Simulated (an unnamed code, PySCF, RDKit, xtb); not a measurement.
# Isomers of C6H7F3, a sample narrowed down

Which of a sample of isomers of C6H7F3 is the most stable in the gas at 298.15 K, and what are its properties? The sample is small against all isomers, and the most stable one of this formula need not be in it.

Plan: many cheap relaxations first (GFN2-xTB), then density-functional screening, relaxation at PBE0-D3(BJ)/def2-SVP, vibrations (at GFN2-xTB) and a final energy. The numbers are computed, not measured.

## 1. Candidates

Isomers were taken from a list of plausible structures; this is a sample, not all of them. That gives 14 candidates, of which 2 could not be built in three dimensions.

```
label                               SMILES     spin
 c075                     FC(F)(F)C=C1CCC1  singlet
 c139        C=C1[C@@H](CF)[C@H](F)[C@H]1F  singlet
 c215                 CC#C[C@H](C)C(F)(F)F  singlet
 c346                C=C1CC[C@@H]1C(F)(F)F  singlet
 c406       FC(F)[C@@]12C[C@@H](F)[C@H]1C2  singlet
 c414                    C=C(CC)C(F)=C(F)F  singlet
 c666                FC[C@@H]1C=C(C(F)F)C1  singlet
 c720  F[C@@H]1C[C@H](F)[C@@]2(F)C[C@@H]12  singlet
 c834                     FC=C1CC(C(F)F)C1  singlet
 c855                      CC=C=CCC(F)(F)F  singlet
 c857           FCC1=C[C@@H](F)[C@@H](F)C1  singlet
 c883                C=C1C[C@@H]1CC(F)(F)F  singlet
```

Candidates are built by distance geometry, with a force field where one applies, in up to four conformers (letters a to d).

## 2. First filter: tight binding

All 27 starts are relaxed the same way. One of them, c855a (taken from a list of plausible isomers, embedded by distance geometry and MMFF94), in full:

start.xyz

```xyz
16
c855a
C     -3.518889     0.048047     0.037356
C     -2.362783     1.024051    -0.204358
C     -1.092948     0.767311    -0.098857
C      0.115312     0.502103     0.003800
C      0.916737    -0.556419    -0.840043
C      1.445592    -1.688789     0.007266
F      0.532257    -2.417745     0.642512
F      2.343450    -1.236177     0.916166
F      2.122478    -2.571811    -0.809748
H     -4.093021    -0.067022    -0.840343
H     -4.106453     0.405277     0.897693
H     -3.110487    -0.938895     0.315936
H     -2.688473     2.038467    -0.546405
H      0.718522     1.021001     0.765923
H      1.684781    -0.050610    -1.319552
H      0.211910    -0.956140    -1.579212
```

Started as:

```
$ xtb start.xyz --gfn 2 --opt
```

The log of the run, cut to the lines that bear on the results:

```text
* xtb version 6.7.1
[...]
          :  # basis functions                  43          :
[...]
          :  # electrons                        52          :
[...]
          :  Hamiltonian                  GFN2-xTB          :
[...]
          :  net charge                          0          :
          :  unpaired electrons                  0          :
[...]
   *** convergence criteria satisfied after 11 iterations ***
[...]
   *** GEOMETRY OPTIMIZATION CONVERGED AFTER 21 ITERATIONS ***
[...]
   *** convergence criteria satisfied after 3 iterations ***
[...]
         ::                     SUMMARY                     ::
         :::::::::::::::::::::::::::::::::::::::::::::::::::::
         :: total energy             -30.562729719453 Eh    ::
         :: gradient norm              0.000622393678 Eh/a0 ::
         :: HOMO-LUMO gap              5.243773943756 eV    ::
         ::.................................................::
         :: SCC energy               -30.882430230135 Eh    ::
         :: -> isotropic ES            0.044271926578 Eh    ::
         :: -> anisotropic ES          0.000547192585 Eh    ::
         :: -> anisotropic XC         -0.007127459094 Eh    ::
         :: -> dispersion             -0.009408829007 Eh    ::
         :: repulsion energy           0.319700510681 Eh    ::
         :: add. restraining           0.000000000000 Eh    ::
         :: total charge              -0.000000000000 e     ::
         :::::::::::::::::::::::::::::::::::::::::::::::::::::
[...]
        26        2.0000           -0.4043712             -11.0035 (HOMO)
        27                         -0.2116660              -5.7597 (LUMO)
[...]
          | TOTAL ENERGY              -30.562729719453 Eh   |
          | GRADIENT NORM               0.000622393678 Eh/α |
          | HOMO-LUMO GAP               5.243773943756 eV   |
           -------------------------------------------------
[...]
```

## 3. What the search left

27 of the 27 relaxations converged; 3 ended on a minimum already found. 24 distinct structures remain, the lowest 22 here:

```
label  start                         SMILES after     spin  energy (kcal/mol)
c720b  drawn  F[C@@H]1C[C@H](F)[C@@]2(F)C[C@@H]12  singlet                0.0
c857a  drawn           FCC1=C[C@@H](F)[C@@H](F)C1  singlet                3.0
c857b  drawn           FCC1=C[C@@H](F)[C@@H](F)C1  singlet                3.2
c075a  drawn                     FC(F)(F)C=C1CCC1  singlet                6.2
c346a  drawn                C=C1CC[C@@H]1C(F)(F)F  singlet                7.0
c834a  drawn                     FC=C1CC(C(F)F)C1  singlet               11.7
c834b  drawn                     FC=C1CC(C(F)F)C1  singlet               12.1
c834c  drawn                     FC=C1CC(C(F)F)C1  singlet               12.3
c406a  drawn       FC(F)[C@@]12C[C@@H](F)[C@H]1C2  singlet               14.0
c139d  drawn        C=C1[C@@H](CF)[C@H](F)[C@H]1F  singlet               17.1
c139b  drawn        C=C1[C@@H](CF)[C@H](F)[C@H]1F  singlet               17.1
c139a  drawn        C=C1[C@@H](CF)[C@H](F)[C@H]1F  singlet               17.6
c215a  drawn                 CC#C[C@H](C)C(F)(F)F  singlet               17.7
c666c  drawn                FC[C@@H]1C=C(C(F)F)C1  singlet               21.5
c883a  drawn                C=C1C[C@@H]1CC(F)(F)F  singlet               21.6
c883b  drawn                C=C1C[C@@H]1CC(F)(F)F  singlet               21.6
c666b  drawn                FC[C@@H]1C=C(C(F)F)C1  singlet               21.6
c666a  drawn                FC[C@@H]1C=C(C(F)F)C1  singlet               22.1
c883c  drawn                C=C1C[C@@H]1CC(F)(F)F  singlet               23.4
c855a  drawn                      CC=C=CCC(F)(F)F  singlet               24.0
c855c  drawn                      CC=C=CCC(F)(F)F  singlet               24.0
c855b  drawn                      CC=C=CCC(F)(F)F  singlet               24.1
```

## 4. Screening with a density functional

A choice of the minima (the low ones first, few conformers of a pattern, up to a cap) and the lowest that fell apart get a single point at r2SCAN-D4/def2-SVP on the tight-binding geometry, and one at HF/STO-3G for comparison. The lowest singlets are also tried as triplets at the same geometry (label ending in t). Within 30 kcal/mol but not screened, among others: c834c, c139a, c666a, c883c, c855c, c855b, c414a, c414b. The first, c720b:

input.yaml

```yaml
basis:
  gaussian: {orbitals: def2-SVP}
crystal:
  periodic: [false, false, false]
  atoms:
    - {symbol: C, position_ang: [-0.810037, -0.404044, -1.749107]}
    - {symbol: C, position_ang: [-1.147301, -1.567444, -0.798907]}
    - {symbol: C, position_ang: [-1.442107, -0.961855, 0.581041]}
    - {symbol: C, position_ang: [-0.769335, 0.398261, 0.551461]}
    - {symbol: C, position_ang: [0.668322, 0.455551, 0.144767]}
    - {symbol: C, position_ang: [-0.412334, 0.754311, -0.861018]}
    - {symbol: F, position_ang: [-1.914142, -0.059736, -2.495953]}
    - {symbol: F, position_ang: [-2.797753, -0.809166, 0.752229]}
    - {symbol: F, position_ang: [-1.221077, 1.315647, 1.442420]}
    - {symbol: H, position_ang: [-0.035950, -0.672450, -2.478524]}
    - {symbol: H, position_ang: [-0.317835, -2.268957, -0.740986]}
    - {symbol: H, position_ang: [-2.028768, -2.095197, -1.162034]}
    - {symbol: H, position_ang: [-1.106551, -1.592583, 1.412627]}
    - {symbol: H, position_ang: [1.231326, 1.298145, 0.515842]}
    - {symbol: H, position_ang: [1.235530, -0.458358, 0.065782]}
    - {symbol: H, position_ang: [-0.533026, 1.750355, -1.256546]}
hamiltonian: {xc: {name: r2SCAN}, dispersion: d4}
scf: {lower_state_search: off}
```

Started as:

```
$ dft run input.yaml --threads 4 --pin off --max-ram 7830MiB --events-out events.jsonl --progress --plain --runs-dir runs
```

The log of the run, cut to the lines that bear on the results:

```text
Warning: RAYON_NUM_THREADS=4 ignored (pool sized by the plan → 4); use --threads N
Functional definition: r2SCAN
  name "r2SCAN"
[...]
1798 factors; their error is unknown
[...]
mean field -14467.50328373 eV, -531.6709392512 hartree, gradient 4.6e-6 eV, S^2 0.000000; 0 other end points of the search recorded, 0 dependent functions left out
reference -14467.50329279 eV, -531.6709395842 hartree; 35, 35 occupied and 126, 126 virtual orbitals, 1798 factors
Total energy: -14467.60593551 eV, -531.6747116345 hartree
Checks for a lower state left out: stability, starts, cluster_reference, orbital_swaps, neighbouring_geometries, increment
```

It took 2.1 s on 4 threads of Arm Neoverse V2, shared host; peak memory 0.23 GiB.

Relative energies in kcal/mol, each column from its lowest structure that stays in one piece:

```
 label                               SMILES     spin  GFN2-xTB  HF/STO-3G  r2SCAN-D4/def2-SVP
 c346a                C=C1CC[C@@H]1C(F)(F)F  singlet       7.0       10.7                 0.0
 c075a                     FC(F)(F)C=C1CCC1  singlet       6.2        9.9                 1.6
 c857b           FCC1=C[C@@H](F)[C@@H](F)C1  singlet       3.2        6.6                 5.4
 c857a           FCC1=C[C@@H](F)[C@@H](F)C1  singlet       3.0        6.6                 6.3
 c720b  F[C@@H]1C[C@H](F)[C@@]2(F)C[C@@H]12  singlet       0.0        0.0                 6.5
 c855a                      CC=C=CCC(F)(F)F  singlet      24.0       38.1                 6.6
 c215a                 CC#C[C@H](C)C(F)(F)F  singlet      17.7       23.0                 7.9
 c883a                C=C1C[C@@H]1CC(F)(F)F  singlet      21.6       36.2                 9.9
 c883b                C=C1C[C@@H]1CC(F)(F)F  singlet      21.6       36.1                10.0
 c834b                     FC=C1CC(C(F)F)C1  singlet      12.1       20.9                16.2
 c834a                     FC=C1CC(C(F)F)C1  singlet      11.7       21.2                16.9
 c406a       FC(F)[C@@]12C[C@@H](F)[C@H]1C2  singlet      14.0       24.4                18.9
 c666c                FC[C@@H]1C=C(C(F)F)C1  singlet      21.5       33.1                22.5
 c666b                FC[C@@H]1C=C(C(F)F)C1  singlet      21.6       33.1                23.0
 c139d        C=C1[C@@H](CF)[C@H](F)[C@H]1F  singlet      17.1       28.9                25.0
 c139b        C=C1[C@@H](CF)[C@H](F)[C@H]1F  singlet      17.1       29.5                26.0
c346at                C=C1CC[C@@H]1C(F)(F)F  triplet         –          –                93.0
c075at                     FC(F)(F)C=C1CCC1  triplet         –          –                93.5
c857bt           FCC1=C[C@@H](F)[C@@H](F)C1  triplet         –          –               101.2
```

Measured from c346a, GFN2-xTB misplaces c139b by 16 kcal/mol against r2SCAN-D4/def2-SVP, so minima dropped on its energies alone could hide the lowest isomer.

## 5. Refinement at PBE0-D3(BJ)/def2-SVP

6 candidates are relaxed at PBE0-D3(BJ)/def2-SVP (chosen among the lowest in one piece, one conformer a pattern). The first, c346a:

input.yaml

```yaml
crystal:
  periodic: [false, false, false]
  atoms:
    - {symbol: C, position_ang: [0.679136, -1.369933, -1.567177]}
    - {symbol: C, position_ang: [0.103973, -0.514836, -0.750398]}
    - {symbol: C, position_ang: [0.506987, 0.184832, 0.519339]}
    - {symbol: C, position_ang: [-0.881760, 0.850478, 0.561995]}
    - {symbol: C, position_ang: [-1.270395, 0.120389, -0.740672]}
    - {symbol: C, position_ang: [-2.405448, -0.869811, -0.595348]}
    - {symbol: F, position_ang: [-3.584505, -0.259843, -0.371145]}
    - {symbol: F, position_ang: [-2.226841, -1.724067, 0.422185]}
    - {symbol: F, position_ang: [-2.572161, -1.617862, -1.697467]}
    - {symbol: H, position_ang: [1.681890, -1.721215, -1.394651]}
    - {symbol: H, position_ang: [0.168949, -1.754266, -2.434003]}
    - {symbol: H, position_ang: [1.342543, 0.872500, 0.406421]}
    - {symbol: H, position_ang: [0.717066, -0.488040, 1.348251]}
    - {symbol: H, position_ang: [-1.490711, 0.570973, 1.418636]}
    - {symbol: H, position_ang: [-0.871712, 1.933227, 0.468952]}
    - {symbol: H, position_ang: [-1.501721, 0.758561, -1.596134]}
basis:
  gaussian:
    orbitals: def2-SVP
hamiltonian:
  xc: pbe0
  dispersion: d3bj
relax:
  f_tol: 0.006
scf:
  lower_state_search: off
```

Started as:

```
$ dft run input.yaml --threads 4 --pin off --max-ram 7830MiB --events-out events.jsonl --progress --plain --runs-dir runs
```

The log of the run:

```text
Warning: RAYON_NUM_THREADS=4 ignored (pool sized by the plan → 4); use --threads N
The last accepted step is kept in runs//last_step.txt (removed where the run ends without a failure and the disk answers)
Functional definition: PBE0
  name "PBE0"
  parameter a = 0.25
  parameter kappa = 0.804
  parameter beta = 0.06672455060314922
  exchange = (1 - a)*pbe_x(kappa = kappa, mu = beta*pi^2/3) + a*exact_x
  correlation = pbe_c(beta = beta)
these checks for a lower state are left out or cut short: stability, starts, cluster_reference, orbital_swaps, neighbouring_geometries, increment
1814 factors; integrals over basis functions are off by at most 3.3e-4 eV
mean field evaluation 1: about -14452.0922 eV, gradient 5.9e1 eV
mean field evaluation 2: about -14450.3743 eV, gradient 6.7e1 eV
mean field evaluation 4: about -14459.9115 eV, gradient 3.0e0 eV
mean field evaluation 8: about -14459.9976 eV, gradient 7.7e-2 eV
mean field evaluation 16: about -14459.9976 eV, gradient 1.4e-5 eV
mean field -14459.99763090 eV, -531.3951115973 hartree, gradient 3.0e-6 eV, S^2 0.000000; 0 other end points of the search recorded, 0 dependent functions left out
the calculation of the forces begins
reference -14459.99765649 eV, -531.3951125374 hartree; 35, 35 occupied and 126, 126 virtual orbitals, 1814 factors
relax step   1: F+E_penalty+E_count = -14460.32746509 eV  Δ(F+E_penalty+E_count) = +0.000e0 eV  max|allowed force component| = 6.249e-1 eV/Å  Δτ_max = 0.0000 Å  (16 SCF iters, accepted)
these checks for a lower state are left out or cut short: stability, starts, cluster_reference, orbital_swaps, neighbouring_geometries, increment
1814 factors; integrals over basis functions are off by at most 3.4e-4 eV
mean field -14460.04111374 eV, -531.3967095620 hartree, gradient 2.4e-6 eV, S^2 0.000000; 0 other end points of the search recorded, 0 dependent functions left out
the calculation of the forces begins
reference -14460.04113939 eV, -531.3967105048 hartree; 35, 35 occupied and 126, 126 virtual orbitals, 1814 factors
relax step   2: F+E_penalty+E_count = -14460.37022537 eV  Δ(F+E_penalty+E_count) = -4.276e-2 eV  max|allowed force component| = 1.709e-1 eV/Å  Δτ_max = 0.0233 Å  (20 SCF iters, accepted)
these checks for a lower state are left out or cut short: stability, starts, cluster_reference, orbital_swaps, neighbouring_geometries, increment
1814 factors; integrals over basis functions are off by at most 3.6e-4 eV
mean field evaluation 32: about -14460.0446 eV, gradient 2.4e-6 eV
mean field -14460.04455223 eV, -531.3968359241 hartree, gradient 2.4e-6 eV, S^2 0.000000; 0 other end points of the search recorded, 0 dependent functions left out
the calculation of the forces begins
reference -14460.04457792 eV, -531.3968368682 hartree; 35, 35 occupied and 126, 126 virtual orbitals, 1814 factors
relax step   3: F+E_penalty+E_count = -14460.37313595 eV  Δ(F+E_penalty+E_count) = -2.911e-3 eV  max|allowed force component| = 8.468e-2 eV/Å  Δτ_max = 0.0328 Å  (20 SCF iters, accepted)
[... from here on, the SCF cycles and remarks between the steps are left out ...]
relax step   4: F+E_penalty+E_count = -14460.37353647 eV  Δ(F+E_penalty+E_count) = -4.005e-4 eV  max|allowed force component| = 5.626e-2 eV/Å  Δτ_max = 0.0311 Å  (20 SCF iters, accepted)
relax step   5: F+E_penalty+E_count = -14460.37428507 eV  Δ(F+E_penalty+E_count) = -7.486e-4 eV  max|allowed force component| = 6.711e-2 eV/Å  Δτ_max = 0.0297 Å  (21 SCF iters, accepted)
relax step   6: F+E_penalty+E_count = -14460.37470431 eV  Δ(F+E_penalty+E_count) = -4.192e-4 eV  max|allowed force component| = 1.544e-2 eV/Å  Δτ_max = 0.0070 Å  (14 SCF iters, accepted)
relax step   7: F+E_penalty+E_count = -14460.37478530 eV  Δ(F+E_penalty+E_count) = -8.099e-5 eV  max|allowed force component| = 8.707e-3 eV/Å  Δτ_max = 0.0036 Å  (13 SCF iters, accepted)
relax step   8: F+E_penalty+E_count = -14460.37499902 eV  Δ(F+E_penalty+E_count) = -2.137e-4 eV  max|allowed force component| = 1.765e-2 eV/Å  Δτ_max = 0.0149 Å  (20 SCF iters, accepted)
relax step   9: F+E_penalty+E_count = -14460.37518878 eV  Δ(F+E_penalty+E_count) = -1.898e-4 eV  max|allowed force component| = 3.020e-2 eV/Å  Δτ_max = 0.0161 Å  (20 SCF iters, accepted)
relax step  10: F+E_penalty+E_count = -14460.37571201 eV  Δ(F+E_penalty+E_count) = -5.232e-4 eV  max|allowed force component| = 5.111e-2 eV/Å  Δτ_max = 0.0582 Å  (19 SCF iters, accepted)
relax step  11: F+E_penalty+E_count = -14460.37623995 eV  Δ(F+E_penalty+E_count) = -5.279e-4 eV  max|allowed force component| = 6.668e-2 eV/Å  Δτ_max = 0.0469 Å  (19 SCF iters, accepted)
relax step  12: F+E_penalty+E_count = -14460.37714176 eV  Δ(F+E_penalty+E_count) = -9.018e-4 eV  max|allowed force component| = 1.120e-1 eV/Å  Δτ_max = 0.0739 Å  (19 SCF iters, accepted)
relax step  13: F+E_penalty+E_count = -14460.37705114 eV  Δ(F+E_penalty+E_count) = +9.062e-5 eV  max|allowed force component| = 1.219e-1 eV/Å  Δτ_max = 0.0537 Å  (20 SCF iters, rejected (line search))
relax step  14: F+E_penalty+E_count = -14460.37945950 eV  Δ(F+E_penalty+E_count) = -2.318e-3 eV  max|allowed force component| = 6.727e-2 eV/Å  Δτ_max = 0.0262 Å  (20 SCF iters, accepted)
relax step  15: F+E_penalty+E_count = -14460.38119843 eV  Δ(F+E_penalty+E_count) = -1.739e-3 eV  max|allowed force component| = 1.320e-1 eV/Å  Δτ_max = 0.0977 Å  (19 SCF iters, accepted)
relax step  16: F+E_penalty+E_count = -14460.38367159 eV  Δ(F+E_penalty+E_count) = -2.473e-3 eV  max|allowed force component| = 1.248e-1 eV/Å  Δτ_max = 0.0650 Å  (19 SCF iters, accepted)
relax step  17: F+E_penalty+E_count = -14460.38452238 eV  Δ(F+E_penalty+E_count) = -8.508e-4 eV  max|allowed force component| = 9.120e-2 eV/Å  Δτ_max = 0.0065 Å  (14 SCF iters, accepted)
relax step  18: F+E_penalty+E_count = -14460.37577817 eV  Δ(F+E_penalty+E_count) = +8.744e-3 eV  max|allowed force component| = 4.555e-1 eV/Å  Δτ_max = 0.0228 Å  (20 SCF iters, rejected (line search))
relax step  19: F+E_penalty+E_count = -14460.38533336 eV  Δ(F+E_penalty+E_count) = -8.110e-4 eV  max|allowed force component| = 1.624e-2 eV/Å  Δτ_max = 0.0112 Å  (21 SCF iters, accepted)
relax step  20: F+E_penalty+E_count = -14460.38606623 eV  Δ(F+E_penalty+E_count) = -7.329e-4 eV  max|allowed force component| = 3.678e-2 eV/Å  Δτ_max = 0.0349 Å  (19 SCF iters, accepted)
relax step  21: F+E_penalty+E_count = -14460.38662519 eV  Δ(F+E_penalty+E_count) = -5.590e-4 eV  max|allowed force component| = 4.375e-2 eV/Å  Δτ_max = 0.0735 Å  (19 SCF iters, accepted)
relax step  22: F+E_penalty+E_count = -14460.38667125 eV  Δ(F+E_penalty+E_count) = -4.606e-5 eV  max|allowed force component| = 5.051e-2 eV/Å  Δτ_max = 0.0132 Å  (14 SCF iters, accepted)
relax step  23: F+E_penalty+E_count = -14460.38687924 eV  Δ(F+E_penalty+E_count) = -2.080e-4 eV  max|allowed force component| = 2.779e-2 eV/Å  Δτ_max = 0.0136 Å  (21 SCF iters, accepted)
relax step  24: F+E_penalty+E_count = -14460.38697093 eV  Δ(F+E_penalty+E_count) = -9.169e-5 eV  max|allowed force component| = 1.606e-2 eV/Å  Δτ_max = 0.0101 Å  (13 SCF iters, accepted)
these checks for a lower state are left out or cut short: stability, starts, cluster_reference, orbital_swaps, neighbouring_geometries, increment
1814 factors; integrals over basis functions are off by at most 3.6e-4 eV
mean field -14460.05935737 eV, -531.3973800031 hartree, gradient 2.5e-6 eV, S^2 0.000000; 0 other end points of the search recorded, 0 dependent functions left out
the calculation of the forces begins
reference -14460.05938298 eV, -531.3973809443 hartree; 35, 35 occupied and 126, 126 virtual orbitals, 1814 factors
relax step  25: F+E_penalty+E_count = -14460.38700280 eV  Δ(F+E_penalty+E_count) = -3.187e-5 eV  max|allowed force component| = 3.193e-3 eV/Å  Δτ_max = 0.0047 Å  (13 SCF iters, accepted)
Total energy: -14460.38702841 eV, -531.4094216917 hartree
Atom 0 at     0.633353    -1.526035    -1.428589 Å, force     0.001555     0.000853     0.000847 eV/Å
Atom 1 at     0.116114    -0.520019    -0.732068 Å, force     0.000182    -0.000172    -0.002337 eV/Å
Atom 2 at     0.592488     0.342825     0.414094 Å, force     0.001847    -0.000132     0.000990 eV/Å
Atom 3 at    -0.882065     0.734257     0.674801 Å, force    -0.001309     0.001194     0.003193 eV/Å
Atom 4 at    -1.264526     0.107141    -0.686232 Å, force     0.001397    -0.001552     0.000254 eV/Å
Atom 5 at    -2.457128    -0.808554    -0.723040 Å, force     0.000345    -0.001502     0.000651 eV/Å
Atom 6 at    -3.594499    -0.126646    -0.543126 Å, force     0.000004     0.000001     0.000550 eV/Å
Atom 7 at    -2.403026    -1.745630     0.227580 Å, force    -0.000240     0.001332    -0.001158 eV/Å
Atom 8 at    -2.548582    -1.438271    -1.901097 Å, force     0.000232     0.000600     0.000532 eV/Å
Atom 9 at     1.657234    -1.866029    -1.250619 Å, force    -0.001694     0.000089    -0.000020 eV/Å
Atom 10 at     0.046283    -2.046936    -2.188884 Å, force    -0.000009     0.000705     0.001126 eV/Å
Atom 11 at     1.205042     1.193930     0.073099 Å, force    -0.002208    -0.002546     0.000549 eV/Å
Atom 12 at     1.131339    -0.166120     1.227627 Å, force    -0.001678     0.001767    -0.002243 eV/Å
Atom 13 at    -1.319048     0.174899     1.513633 Å, force     0.000705     0.001486    -0.002449 eV/Å
Atom 14 at    -1.107265     1.801571     0.799118 Å, force     0.000921    -0.002420    -0.000031 eV/Å
Atom 15 at    -1.410424     0.860703    -1.477513 Å, force    -0.000050     0.000299    -0.000455 eV/Å
Dipole moment:     0.370588     0.292131     0.084931 e Å
Checks for a lower state left out: stability, starts, cluster_reference, orbital_swaps, neighbouring_geometries, increment
```

It took 57 s on 4 threads of Arm Neoverse V2, shared host; peak memory 0.5 GiB.

Energy change by step (eV): 0.0000, -0.0428, -0.0457, -0.0461, -0.0468, -0.0472, -0.0473, -0.0475, -0.0477, -0.0482, -0.0488, -0.0497, -0.0496, -0.0520, -0.0537, -0.0562, -0.0571, -0.0483, -0.0579, -0.0586, -0.0592, -0.0592, -0.0594, -0.0595, -0.0595.

After the run. Bond lengths: C1–C2 1.328 Å, C2–C3 1.512 Å, C3–C4 1.548 Å, C2–C5 1.517 Å, C4–C5 1.547 Å, C5–C6 1.504 Å, C6–F7 1.338 Å, C6–F8 1.336 Å, C6–F9 1.339 Å, C1–H10 1.093 Å, C1–H11 1.093 Å, C3–H12 1.103 Å, C3–H13 1.101 Å, C4–H14 1.099 Å, C4–H15 1.098 Å, C5–H16 1.102 Å. Some angles: C1–C2–C3 135.0°, C1–C2–C5 133.1°, C3–C2–C5 91.6°, C2–C3–C4 88.4°, C3–C4–C5 89.1°, C2–C5–C4 88.2°, C2–C5–C6 118.0°, C4–C5–C6 117.7°, C5–C6–F7 111.1°, C5–C6–F8 112.2°.

[end of part 1 of 3]
